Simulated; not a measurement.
# BaC2: a two-dimensional strain map

Program: an electronic-structure code. Level of theory: DFT r2SCAN, scalar-relativistic, plane waves, PAW. These are calculated values, not measurements.

**1. Starting point**

Symmetry: I4/mmm, No. 139, tetragonal system. The conventional cell has a = 4.407 Å, b = 4.407 Å, c = 7.269 Å, α = 90.00°, β = 90.00°, γ = 90.00°. Ba (site symmetry 4/mmm) has 10 C at 3.00 to 3.18 Å as nearest neighbours. Around C (site symmetry 4mm) lie 1 C at 1.26 Å.

Coordinates:

```xyz
3
Lattice="-2.2035 2.2035 3.6345 2.2035 -2.2035 3.6345 2.2035 2.2035 -3.6345" Properties=species:S:1:pos:R:3 pbc="T T T"
Ba    0.0000    0.0000    0.0000
C     0.0000    0.0000    4.2670
C     0.0000    0.0000    3.0020
```

The structure comes from the Materials Project (structure only). Such an entry need not be the stable form.

**2. Quick check of gap, pressure and forces**

File input.yaml:

```yaml
crystal:
  lattice:
    - [-2.203521, 2.203521, 3.634493]
    - [2.203521, -2.203521, 3.634493]
    - [2.203521, 2.203521, -3.634493]
  atoms:
    - { symbol: Ba, position: [0.0, 0.0, 0.0] }
    - { symbol: C, position: [0.587008, 0.587008, 0.0] }
    - { symbol: C, position: [0.412992, 0.412992, 0.0] }
basis:
  ecutwfc: 500
kpoints:
  mp_grid: { grid: [6, 6, 6] }
hamiltonian:
  xc: r2scan
scf:
  occupations: { method: gaussian, width: 0.1 }
output:
  forces: true
  stress: true
  eigenvalues: true
```

**Question.** How long does this run take on 1 thread of an x86-64 CPU, shared host, and how much memory does it need?

About 4.6 s, with a peak of 0.61 GiB.
